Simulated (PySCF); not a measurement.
# From one method to the next for AlTe

What do other methods print for AlTe?

Computed with PySCF 2.14.0. Level: method and basis as typed in the scripts.

2 further runs of the same task are left out: 2 for a known fault of the program.

### Step 1. The starting structure

AlTe: 2 atoms, charge 0, spin multiplicity 2.

Bond lengths: Al1–Te2 2.515 Å.

### Step 2. The run that the others are compared with

Contents of input.py:

```python
from pyscf import gto, scf, mcscf

mol = gto.M(
    atom='Al 0 0 0; Te 0 0 2.515',
    basis='def2-svp',
    ecp={'Te': 'def2-svp'},
    charge=0,
    spin=1,
    verbose=4,
)
mf = scf.ROHF(mol)
mf.kernel()
mc = mcscf.CASCI(mf, 6, 5)
mc.kernel()
mc.analyze()
mf.dip_moment()
print('orbital energies (hartree):', mf.mo_energy[..., max(0, mol.nelec[1]-3):mol.nelec[0]+3].round(4))
```

Command:

```console
$ python input.py
```

What it wrote:

```text
PySCF version 2.14.0

[INPUT] verbose = 4
[INPUT] num. atoms = 2
[INPUT] num. electrons = 37
[INPUT] charge = 0
[INPUT] spin (= nelec alpha-beta = 2S) = 1
[INPUT] symmetry False subgroup None
[INPUT] Mole.unit = angstrom
[INPUT] Symbol           X                Y                Z      unit          X                Y                Z       unit  Magmom
[INPUT]  1 Al     0.000000000000   0.000000000000   0.000000000000 AA    0.000000000000   0.000000000000   0.000000000000 Bohr   0.0
[INPUT]  2 Te     0.000000000000   0.000000000000   2.515000000000 AA    0.000000000000   0.000000000000   4.752661203281 Bohr   0.0

nuclear repulsion = 65.6474313348072
number of shells = 18
number of NR pGTOs = 97
number of NR cGTOs = 44
basis = def2-svp
ecp = {'Te': 'def2-svp'}

******** <class 'pyscf.scf.rohf.ROHF'> ********
method = ROHF
initial guess = minao
damping factor = 0
level_shift factor = 0
DIIS = <class 'pyscf.scf.diis.CDIIS'>
diis_start_cycle = 1
diis_space = 8
diis_damp = 0
SCF conv_tol = 1e-09
SCF conv_tol_grad = None
SCF max_cycles = 50
direct_scf = True
direct_scf_tol = 1e-13
num. doubly occ = 18  num. singly occ = 1
Set gradient conv threshold to 3.16228e-05
init E= -480.348253194337
  HOMO = -0.624220181837821  LUMO = -0.333048291457926  gap/eV = 7.92319
cycle= 1 E= -507.49259442051  delta_E= -27.1  |g|= 2.02  |ddm|= 5.12
  HOMO = -0.0678004348589547  LUMO = 0.0865247903631053  gap/eV = 4.19940
cycle= 2 E= -505.745921615154  delta_E= 1.75  |g|= 2.04  |ddm|= 4.71

WARN: HOMO 0.406318721204379 >= LUMO -0.118560729021539

cycle= 3 E= -507.569120551945  delta_E= -1.82  |g|= 0.926  |ddm|= 3.76
  HOMO = -0.167708998471988  LUMO = -0.0321013640143195  gap/eV = 3.69007
cycle= 4 E= -508.790769599635  delta_E= -1.22  |g|= 0.265  |ddm|= 1.89
  HOMO = -0.188282924287414  LUMO = 0.0171416166531026  gap/eV = 5.58989
cycle= 5 E= -508.828142355498  delta_E= -0.0374  |g|= 0.111  |ddm|= 0.271
  HOMO = -0.192828967850758  LUMO = 0.0214387178733501  gap/eV = 5.83052
cycle= 6 E= -508.837289115412  delta_E= -0.00915  |g|= 0.0288  |ddm|= 0.143
  HOMO = -0.192848216221414  LUMO = 0.0244181042172612  gap/eV = 5.91212
cycle= 7 E= -508.838165938224  delta_E= -0.000877  |g|= 0.00699  |ddm|= 0.0591
  HOMO = -0.194490993294529  LUMO = 0.0234181997799882  gap/eV = 5.92961
cycle= 8 E= -508.838228514909  delta_E= -6.26e-05  |g|= 0.00337  |ddm|= 0.0213
  HOMO = -0.19353236235726  LUMO = 0.0234680105151508  gap/eV = 5.90488
cycle= 9 E= -508.838247531432  delta_E= -1.9e-05  |g|= 0.00108  |ddm|= 0.0113
  HOMO = -0.193184516411009  LUMO = 0.0234752113040696  gap/eV = 5.89561
cycle= 10 E= -508.838252969988  delta_E= -5.44e-06  |g|= 0.000578  |ddm|= 0.00656
  HOMO = -0.193037645252211  LUMO = 0.0234925535399005  gap/eV = 5.89209
cycle= 11 E= -508.838255868467  delta_E= -2.9e-06  |g|= 0.000298  |ddm|= 0.00582
  HOMO = -0.192925189527834  LUMO = 0.0235197268951839  gap/eV = 5.88977
cycle= 12 E= -508.838257157188  delta_E= -1.29e-06  |g|= 6.69e-05  |ddm|= 0.00621
  HOMO = -0.192912496517408  LUMO = 0.0235230434137286  gap/eV = 5.88951
cycle= 13 E= -508.838257192955  delta_E= -3.58e-08  |g|= 5.45e-06  |ddm|= 0.00118
  HOMO = -0.192914629520089  LUMO = 0.0235212100727754  gap/eV = 5.88952
cycle= 14 E= -508.83825719302  delta_E= -6.57e-11  |g|= 9.82e-07  |ddm|= 4.06e-05
  HOMO = -0.192914844087333  LUMO = 0.0235210821115397  gap/eV = 5.88952
Extra cycle  E= -508.838257193022  delta_E= -1.59e-12  |g|= 3.3e-07  |ddm|= 3.68e-06
converged SCF energy = -508.838257193022

******** <class 'pyscf.mcscf.casci.CASCI'> ********
CAS (3e+2e, 6o), ncore = 16, nvir = 22
natorb = False
canonicalization = True
sorting_mo_energy = False
******** <class 'pyscf.fci.direct_spin1.FCISolver'> ********
max. cycles = 200
conv_tol = 1e-08
davidson only = False
linear dependence = 1e-12
level shift = 0.001
max iter space = 12
nroots = 1
pspace_size = 400
spin = None
Density matrix diagonal elements [1.96453096 1.96453096 0.9918127  0.03483259 0.03483259 0.0094602 ]
CASCI converged
CASCI E = -508.852005529028  E(CI) = -4.17491329813151  S^2 = 0.7500000
Natural occ [1.96698565 1.96698565 0.99303624 0.0323779  0.0323779  0.00823666]
Natural orbital (expansion on meta-Lowdin AOs) in CAS space
               #1        #2        #3        #4        #5
0 Al 1s         -0.00000   0.00000  -0.00210   0.00000   0.00000
0 Al 2s         -0.00000   0.00000  -0.01331   0.00000  -0.00000
0 Al 3s          0.00000  -0.00000   0.40998  -0.00000   0.00000
0 Al 4s          0.00000  -0.00000  -0.00130  -0.00000   0.00000
0 Al 2px         0.00036  -0.00123  -0.00000  -0.00058  -0.00094
0 Al 2py        -0.00123  -0.00036  -0.00000  -0.00094   0.00058
0 Al 2pz         0.00000   0.00000   0.00120  -0.00000   0.00000
0 Al 3px        -0.14245   0.48544   0.00000   0.44347   0.71579
0 Al 3py         0.48544   0.14245  -0.00000   0.71579  -0.44347
0 Al 3pz        -0.00000   0.00000  -0.76123  -0.00000   0.00000
0 Al 4px        -0.02696   0.09187   0.00000   0.06107   0.09857
0 Al 4py         0.09187   0.02696  -0.00000   0.09857  -0.06107
0 Al 4pz         0.00000  -0.00000   0.02335   0.00000   0.00000
0 Al 3dxy        0.00000  -0.00000  -0.00000   0.00000   0.00000
0 Al 3dyz        0.11691   0.03431  -0.00000  -0.06068   0.03759
0 Al 3dz^2      -0.00000   0.00000  -0.11411  -0.00000  -0.00000
0 Al 3dxz       -0.03431   0.11691   0.00000  -0.03759  -0.06068
0 Al 3dx2-y2    -0.00000   0.00000  -0.00000   0.00000   0.00000
1 Te 4s         -0.00000  -0.00000   0.00133   0.00000  -0.00000
1 Te 5s          0.00000   0.00000  -0.11771  -0.00000   0.00000
1 Te 6s         -0.00000   0.00000  -0.13986   0.00000  -0.00000
1 Te 7s          0.00000  -0.00000   0.06601  -0.00000   0.00000
1 Te 4px         0.00000  -0.00000   0.02015  -0.00000   0.00000
1 Te 4py         0.02975  -0.10138  -0.00000   0.01134   0.01830
1 Te 4pz        -0.10138  -0.02975   0.00000   0.01830  -0.01134
1 Te 5px        -0.00000   0.00000  -0.16060   0.00000  -0.00000
1 Te 5py        -0.01027   0.03498   0.00000  -0.01005  -0.01622
1 Te 5pz        -0.03498  -0.01027   0.00000   0.01622  -0.01005
1 Te 6px        -0.00000  -0.00000   0.12719  -0.00000   0.00000
1 Te 6py        -0.23651   0.80599   0.00000  -0.26939  -0.43482
1 Te 6pz         0.80599   0.23651  -0.00000  -0.43482   0.26939
1 Te 7px         0.00000  -0.00000   0.39790   0.00000   0.00000
1 Te 7py        -0.00374   0.01274   0.00000   0.02982   0.04813
1 Te 7pz         0.01274   0.00374  -0.00000   0.04813  -0.02982
1 Te 4dxy        0.03378   0.00991  -0.00000   0.06232  -0.03861
1 Te 4dyz        0.00000   0.00000   0.01200   0.00000  -0.00000
1 Te 4dz^2      -0.00991   0.03378   0.00000   0.03861   0.06232
1 Te 4dxz        0.00000  -0.00000   0.00000  -0.00000   0.00000
1 Te 4dx2-y2     0.00000  -0.00000  -0.00000   0.00000  -0.00000
1 Te 5dxy       -0.02305  -0.00677  -0.00000  -0.03173   0.01966
1 Te 5dyz       -0.00000  -0.00000   0.00853  -0.00000   0.00000
1 Te 5dz^2       0.00677  -0.02305  -0.00000  -0.01966  -0.03173
1 Te 5dxz       -0.00000   0.00000  -0.00000   0.00000  -0.00000
1 Te 5dx2-y2    -0.00000   0.00000   0.00000  -0.00000  -0.00000
               #6
0 Al 1s         -0.00055
0 Al 2s         -0.00303
0 Al 3s          0.16664
0 Al 4s          0.11302
0 Al 2px        -0.00000
0 Al 2py        -0.00000
0 Al 2pz        -0.00121
0 Al 3px        -0.00000
0 Al 3py         0.00000
0 Al 3pz         0.51621
0 Al 4px        -0.00000
0 Al 4py         0.00000
0 Al 4pz         0.29163
0 Al 3dxy        0.00000
0 Al 3dyz       -0.00000
0 Al 3dz^2      -0.28314
0 Al 3dxz        0.00000
0 Al 3dx2-y2    -0.00000
1 Te 4s         -0.00440
1 Te 5s          0.17289
1 Te 6s         -0.09817
1 Te 7s          0.11842
1 Te 4px         0.02266
1 Te 4py         0.00000
1 Te 4pz         0.00000
1 Te 5px        -0.11741
1 Te 5py        -0.00000
1 Te 5pz         0.00000
1 Te 6px        -0.01248
1 Te 6py         0.00000
1 Te 6pz        -0.00000
1 Te 7px         0.67081
1 Te 7py        -0.00000
1 Te 7pz        -0.00000
1 Te 4dxy       -0.00000
1 Te 4dyz       -0.06757
1 Te 4dz^2      -0.00000
1 Te 4dxz        0.00000
1 Te 4dx2-y2    -0.00000
1 Te 5dxy        0.00000
1 Te 5dyz        0.07195
1 Te 5dz^2      -0.00000
1 Te 5dxz       -0.00000
1 Te 5dx2-y2     0.00000
<mo_coeff-mcscf|mo_coeff-hf>  1      1        1.00000000
<mo_coeff-mcscf|mo_coeff-hf>  2      2        0.99999923
<mo_coeff-mcscf|mo_coeff-hf>  3      3        0.99999871
<mo_coeff-mcscf|mo_coeff-hf>  4      4        0.87024886
<mo_coeff-mcscf|mo_coeff-hf>  4      5       -0.49261191
<mo_coeff-mcscf|mo_coeff-hf>  5      4        0.49261191
<mo_coeff-mcscf|mo_coeff-hf>  5      5        0.87024886
<mo_coeff-mcscf|mo_coeff-hf>  6      6        0.99999970
<mo_coeff-mcscf|mo_coeff-hf>  7      7        0.98931231
<mo_coeff-mcscf|mo_coeff-hf>  8      8        0.98931231
<mo_coeff-mcscf|mo_coeff-hf>  9      9        0.99999994
<mo_coeff-mcscf|mo_coeff-hf>  10     10       0.99999922
<mo_coeff-mcscf|mo_coeff-hf>  11     12       0.93624222
<mo_coeff-mcscf|mo_coeff-hf>  12     11       0.93624222
<mo_coeff-mcscf|mo_coeff-hf>  13     13       1.00000000
<mo_coeff-mcscf|mo_coeff-hf>  14     14       1.00000000
<mo_coeff-mcscf|mo_coeff-hf>  15     15       0.99967772
<mo_coeff-mcscf|mo_coeff-hf>  16     16       0.99967778
<mo_coeff-mcscf|mo_coeff-hf>  17     17       1.00000000
<mo_coeff-mcscf|mo_coeff-hf>  18     18       1.00000000
<mo_coeff-mcscf|mo_coeff-hf>  19     19       1.00000000
<mo_coeff-mcscf|mo_coeff-hf>  20     20       1.00000000
<mo_coeff-mcscf|mo_coeff-hf>  21     21       1.00000000
<mo_coeff-mcscf|mo_coeff-hf>  22     22       1.00000000
<mo_coeff-mcscf|mo_coeff-hf>  23     23       0.99957213
<mo_coeff-mcscf|mo_coeff-hf>  24     24       0.99856047
<mo_coeff-mcscf|mo_coeff-hf>  25     26       0.95717022
<mo_coeff-mcscf|mo_coeff-hf>  26     25       0.95717022
<mo_coeff-mcscf|mo_coeff-hf>  27     27       0.99863125
<mo_coeff-mcscf|mo_coeff-hf>  28     28       0.93977901
<mo_coeff-mcscf|mo_coeff-hf>  29     29       0.93977901
<mo_coeff-mcscf|mo_coeff-hf>  30     30       0.98413507
<mo_coeff-mcscf|mo_coeff-hf>  31     31       0.98413506
<mo_coeff-mcscf|mo_coeff-hf>  32     33       0.91835854
<mo_coeff-mcscf|mo_coeff-hf>  33     32       0.91835854
<mo_coeff-mcscf|mo_coeff-hf>  34     34       0.99804507
<mo_coeff-mcscf|mo_coeff-hf>  35     35       0.98413506
<mo_coeff-mcscf|mo_coeff-hf>  36     36       0.98413506
<mo_coeff-mcscf|mo_coeff-hf>  37     37       0.99839513
<mo_coeff-mcscf|mo_coeff-hf>  38     39       0.98020612
<mo_coeff-mcscf|mo_coeff-hf>  39     38       0.98020612
<mo_coeff-mcscf|mo_coeff-hf>  40     40       0.99955354
<mo_coeff-mcscf|mo_coeff-hf>  41     42       0.99048681
<mo_coeff-mcscf|mo_coeff-hf>  42     41       0.99048681
<mo_coeff-mcscf|mo_coeff-hf>  43     43       0.99999998
<mo_coeff-mcscf|mo_coeff-hf>  44     44       1.00000000
** Largest CI components **
  [alpha occ-orbitals] [beta occ-orbitals]            CI coefficient
  [0 1 2]              [0 1]                           0.977351031588
 ** Mulliken pop on meta-lowdin orthogonal AOs  **
 ** Mulliken pop  **
pop of  0 Al 1s           1.99999
pop of  0 Al 2s           1.99938
pop of  0 Al 3s           1.75613
pop of  0 Al 4s           0.00396
pop of  0 Al 2px          1.99999
pop of  0 Al 2py          1.99999
pop of  0 Al 2pz          1.99998
pop of  0 Al 3px          0.53429
pop of  0 Al 3py          0.53429
pop of  0 Al 3pz          0.78141
pop of  0 Al 4px          0.01874
pop of  0 Al 4py          0.01874
pop of  0 Al 4pz          0.01082
pop of  0 Al 3dxy         0.00000
pop of  0 Al 3dyz         0.03651
pop of  0 Al 3dz^2        0.05541
pop of  0 Al 3dxz         0.03651
pop of  0 Al 3dx2-y2      0.00025
pop of  1 Te 4s           1.78809
pop of  1 Te 5s           1.88559
pop of  1 Te 6s           0.07691
pop of  1 Te 7s           0.20947
pop of  1 Te 4px          0.02731
pop of  1 Te 4py          0.39744
pop of  1 Te 4pz          0.39744
pop of  1 Te 5px          1.79339
pop of  1 Te 5py          1.62656
pop of  1 Te 5pz          1.62656
pop of  1 Te 6px          0.20099
pop of  1 Te 6py          1.39693
pop of  1 Te 6pz          1.39693
pop of  1 Te 7px          0.45251
pop of  1 Te 7py          0.00107
pop of  1 Te 7pz          0.00107
pop of  1 Te 4dxy         1.79801
pop of  1 Te 4dyz         1.80423
pop of  1 Te 4dz^2        1.79801
pop of  1 Te 4dxz         1.79689
pop of  1 Te 4dx2-y2      1.99878
pop of  1 Te 5dxy         0.18983
pop of  1 Te 5dyz         0.15570
pop of  1 Te 5dz^2        0.18983
pop of  1 Te 5dxz         0.20286
pop of  1 Te 5dx2-y2      0.00122
 ** Mulliken atomic charges  **
charge of    0Al =     -0.78640
charge of    1Te =      0.78640
Mulliken spin population analysis on meta-Lowdin AOs:
 ** Mulliken pop on meta-lowdin orthogonal AOs  **
 ** Mulliken pop  **
pop of  0 Al 1s           0.00000
pop of  0 Al 2s           0.00018
pop of  0 Al 3s           0.16622
pop of  0 Al 4s           0.00009
pop of  0 Al 2px          0.00000
pop of  0 Al 2py          0.00000
pop of  0 Al 2pz          0.00000
pop of  0 Al 3px          0.02782
pop of  0 Al 3py          0.02782
pop of  0 Al 3pz          0.57632
pop of  0 Al 4px          0.00071
pop of  0 Al 4py          0.00071
pop of  0 Al 4pz          0.00113
pop of  0 Al 3dxy        -0.00000
pop of  0 Al 3dyz        -0.00053
pop of  0 Al 3dz^2        0.01335
pop of  0 Al 3dxz        -0.00053
pop of  0 Al 3dx2-y2      0.00000
pop of  1 Te 4s           0.00000
pop of  1 Te 5s           0.01399
pop of  1 Te 6s           0.01937
pop of  1 Te 7s           0.00439
pop of  1 Te 4px          0.00040
pop of  1 Te 4py         -0.00015
pop of  1 Te 4pz         -0.00015
pop of  1 Te 5px          0.02555
pop of  1 Te 5py         -0.00004
pop of  1 Te 5pz         -0.00004
pop of  1 Te 6px          0.01601
pop of  1 Te 6py         -0.02621
pop of  1 Te 6pz         -0.02621
pop of  1 Te 7px          0.15898
pop of  1 Te 7py          0.00006
pop of  1 Te 7pz          0.00006
pop of  1 Te 4dxy         0.00017
pop of  1 Te 4dyz         0.00018
pop of  1 Te 4dz^2        0.00017
pop of  1 Te 4dxz         0.00000
pop of  1 Te 4dx2-y2      0.00000
pop of  1 Te 5dxy         0.00006
pop of  1 Te 5dyz         0.00011
pop of  1 Te 5dz^2        0.00006
pop of  1 Te 5dxz        -0.00000
pop of  1 Te 5dx2-y2     -0.00000
 ** Mulliken atomic charges  **
charge of    0Al =     12.18672
charge of    1Te =     23.81328
spop of 0 Al 1s         0.00000
spop of 0 Al 2s         0.00018
spop of 0 Al 3s         0.16622
spop of 0 Al 4s         0.00009
spop of 0 Al 2px        0.00000
spop of 0 Al 2py        0.00000
spop of 0 Al 2pz        0.00000
spop of 0 Al 3px        0.02782
spop of 0 Al 3py        0.02782
spop of 0 Al 3pz        0.57632
spop of 0 Al 4px        0.00071
spop of 0 Al 4py        0.00071
spop of 0 Al 4pz        0.00113
spop of 0 Al 3dxy      -0.00000
spop of 0 Al 3dyz      -0.00053
spop of 0 Al 3dz^2      0.01335
spop of 0 Al 3dxz      -0.00053
spop of 0 Al 3dx2-y2    0.00000
spop of 1 Te 4s         0.00000
spop of 1 Te 5s         0.01399
spop of 1 Te 6s         0.01937
spop of 1 Te 7s         0.00439
spop of 1 Te 4px        0.00040
spop of 1 Te 4py       -0.00015
spop of 1 Te 4pz       -0.00015
spop of 1 Te 5px        0.02555
spop of 1 Te 5py       -0.00004
spop of 1 Te 5pz       -0.00004
spop of 1 Te 6px        0.01601
spop of 1 Te 6py       -0.02621
spop of 1 Te 6pz       -0.02621
spop of 1 Te 7px        0.15898
spop of 1 Te 7py        0.00006
spop of 1 Te 7pz        0.00006
spop of 1 Te 4dxy       0.00017
spop of 1 Te 4dyz       0.00018
spop of 1 Te 4dz^2      0.00017
spop of 1 Te 4dxz       0.00000
spop of 1 Te 4dx2-y2    0.00000
spop of 1 Te 5dxy       0.00006
spop of 1 Te 5dyz       0.00011
spop of 1 Te 5dz^2      0.00006
spop of 1 Te 5dxz      -0.00000
spop of 1 Te 5dx2-y2   -0.00000
Mulliken atomic spins:
spin of  0Al =      0.81328
spin of  1Te =      0.18672
Dipole moment(X, Y, Z, Debye): -0.00000,  0.00000, -4.43386
orbital energies (hartree): [-0.4334 -0.2955 -0.2955 -0.1929  0.0235  0.0235  0.1254]
```

Run time: 1.4 s. Hardware: 1 thread, shared host.

In short: E(SCF) = -508.838257 Eh, 14 cycles, E(CAS) − E(SCF) = -0.01375 Eh, μ = 4.43 D (of the SCF density).

The bond length is a typed value, not an optimised one.

Natural occupations of the active orbitals: 1.97, 1.97, 0.99, 0.03, 0.03, 0.01. All lie within 0.1 of a whole number.

[end of part 1 of 3]
